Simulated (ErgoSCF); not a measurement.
# C8H18 (2-methylheptane): UB3PW91(Ergo)/STO-3G

What is the vertical electron affinity of C8H18 (2-methylheptane) at UB3PW91(Ergo)/STO-3G? 

Program for the calculation: ErgoSCF 3.8.

6 further runs of the same task are left out: 5 that didn't finish, 1 set aside as unsound or not needed.

## Step 1: The molecule

C8H18 has 26 atoms, charge 0, and is taken as a singlet. As SMILES, `CCCCCC(C)C`. The shape is that of a PBE0-D4/def2-TZVP optimisation. This is one conformer, not always the lowest.

Some bond lengths: C1–C2 1.519 Å, C2–C3 1.520 Å, C3–C4 1.520 Å, C4–C5 1.523 Å, C5–C6 1.528 Å, C6–C7 1.522 Å, C6–C8 1.522 Å, C1–H9 1.094 Å, C1–H10 1.092 Å, C1–H11 1.094 Å, C2–H12 1.096 Å, C2–H13 1.096 Å, C3–H14 1.098 Å, C3–H15 1.096 Å, C4–H16 1.096 Å, C4–H17 1.096 Å. Some angles: C1–C2–C3 113.1°, C2–C3–C4 113.1°, C3–C4–C5 114.4°, C4–C5–C6 116.1°, C5–C6–C7 112.2°, C5–C6–C8 110.0°, C7–C6–C8 110.6°, C1–C2–H12 109.7°, C1–C2–H13 109.6°, C3–C2–H12 109.2°.

## Step 2: A single-point energy at UB3PW91(Ergo)/STO-3G

Input file ergo.in:

```
set_nthreads("env")
molecule_inline
C     -2.57683054    -5.50647295    -3.70839855
C     -2.82249494    -2.66640356    -3.37637367
C     -1.54674083    -1.69697406    -0.99286211
C     -1.77483078     1.14781965    -0.66764024
C     -0.69050593     2.15523265     1.80090900
C      2.11668223     1.65351036     2.25160868
C      3.76338958     2.74255952     0.16081569
C      2.90620981     2.69852891     4.81162066
H     -3.42569552    -6.51728746    -2.11781607
H     -3.50733169    -6.15634977    -5.43277364
H     -0.59205119    -6.07376874    -3.81403424
H     -4.82560463    -2.13916997    -3.33876812
H     -2.01142449    -1.70075351    -5.02024642
H     -2.36782683    -2.64542760     0.65951442
H      0.44956585    -2.24934101    -1.02971177
H     -0.87456525     2.09287168    -2.27579717
H     -3.77680663     1.67127378    -0.76515011
H     -1.00609019     4.20331782     1.88897023
H     -1.76065783     1.34510706     3.38109798
H      2.40902286    -0.39873221     2.29431649
H      3.34916161     1.89671811    -1.67599810
H      3.47445045     4.78497552    -0.00755890
H      5.76574338     2.42451862     0.55595743
H      4.88928840     2.28524580     5.21545513
H      2.66961610     4.75341709     4.86717861
H      1.76594906     1.89558428     6.33606272
EOF
scf.starting_guess_disturbance = 0.1
charge = 0
scf.force_unrestricted = 1
scf.max_number_of_iterations = 100
spin_polarization = 0
XC.type = "GC2"
scf.use_diagonalization = 1
scf.output_mulliken_pop = 1
basis = "STO-3G"
tmpdir = "."
run "B3PW91"
```

Started as:

```sh
$ ergo ergo.in
```

The log of the run:

```text
[...]
INDF Weighted mixed functional:
[...]
INSC Energy   1 =       -241.66233834814
[...]
INDE E_LUMO =          0.34900392597
[...]
INSC Energy  13 =       -311.89830490254  ( diff     -0.000000000014097 )
[...]
RESC CONVERGED after  13 iterations.
RESC FINAL ENERGY:       -311.89830490254
RESC FINAL <S2> =          0.00000000000
[...]
INSC SCF: dipole_moment_x [atomic units] =      -0.01214975
INSC SCF: dipole_moment_y [atomic units] =       0.00148517
INSC SCF: dipole_moment_z [atomic units] =       0.00309771
[...]
```

Run time: 50 s. Hardware: 1 thread of Intel Xeon Platinum 8488C (Sapphire Rapids), shared host; peak memory 0.27 GiB.

## Step 3: The doublet anion at the same level

Input file input.ego:

```
set_nthreads("env")
tmpdir = "."
scf.max_number_of_iterations = 100
scf.use_diagonalization = 1
basis = "STO-3G"
XC.type = "GC2"
spin_polarization = 1
scf.starting_guess_disturbance = 0.1
scf.output_mulliken_pop = 1
charge = -1
molecule_inline
C   -2.57683054  -5.50647295  -3.70839855
C   -2.82249494  -2.66640356  -3.37637367
C   -1.54674083  -1.69697406  -0.99286211
C   -1.77483078   1.14781965  -0.66764024
C   -0.69050593   2.15523265   1.80090900
C    2.11668223   1.65351036   2.25160868
C    3.76338958   2.74255952   0.16081569
C    2.90620981   2.69852891   4.81162066
H   -3.42569552  -6.51728746  -2.11781607
H   -3.50733169  -6.15634977  -5.43277364
H   -0.59205119  -6.07376874  -3.81403424
H   -4.82560463  -2.13916997  -3.33876812
H   -2.01142449  -1.70075351  -5.02024642
H   -2.36782683  -2.64542760   0.65951442
H    0.44956585  -2.24934101  -1.02971177
H   -0.87456525   2.09287168  -2.27579717
H   -3.77680663   1.67127378  -0.76515011
H   -1.00609019   4.20331782   1.88897023
H   -1.76065783   1.34510706   3.38109798
H    2.40902286  -0.39873221   2.29431649
H    3.34916161   1.89671811  -1.67599810
H    3.47445045   4.78497552  -0.00755890
H    5.76574338   2.42451862   0.55595743
H    4.88928840   2.28524580   5.21545513
H    2.66961610   4.75341709   4.86717861
H    1.76594906   1.89558428   6.33606272
EOF
run "B3PW91"
```

Started as:

```sh
$ ergo < input.ego
```

The log of the run:

```text
[...]
INDF Weighted mixed functional:
[...]
INSC Energy   1 =       -243.74358158159
[...]
INDE E_LUMO =          0.55713383939
[...]
INSC Energy  44 =       -311.47319941948  ( diff     -0.000000000024329 )
[...]
RESC CONVERGED after  44 iterations.
RESC FINAL ENERGY:       -311.47319941948
RESC FINAL <S2> =          0.75141690866
[...]
INSC SCF: dipole_moment_x [atomic units] =       0.32655567
INSC SCF: dipole_moment_y [atomic units] =      -0.11296463
INSC SCF: dipole_moment_z [atomic units] =       0.04147370
[...]
```

Wall time 3.3 min (1 thread of Intel Xeon Platinum 8488C (Sapphire Rapids), shared host); peak memory 0.27 GiB.

## Step 4: Results

At UB3PW91(Ergo)/STO-3G:

| quantity | value |
| --- | --- |
| singlet C8H18: total energy | -311.89830 Eh |
| singlet C8H18: dipole moment | 0.03 D |
| doublet anion: total energy | -311.47320 Eh |
| doublet anion: ⟨S²⟩ | 0.751 |
| vertical electron affinity (to the doublet anion) | -11.568 eV |

What this shows: The anion lies 11.57 eV (1116 kJ/mol) above the neutral: the electron isn't bound at this level, and such a value depends on the basis. Without diffuse functions anions come out too high. In a minimal basis such a difference can be off by several eV, whatever the method.
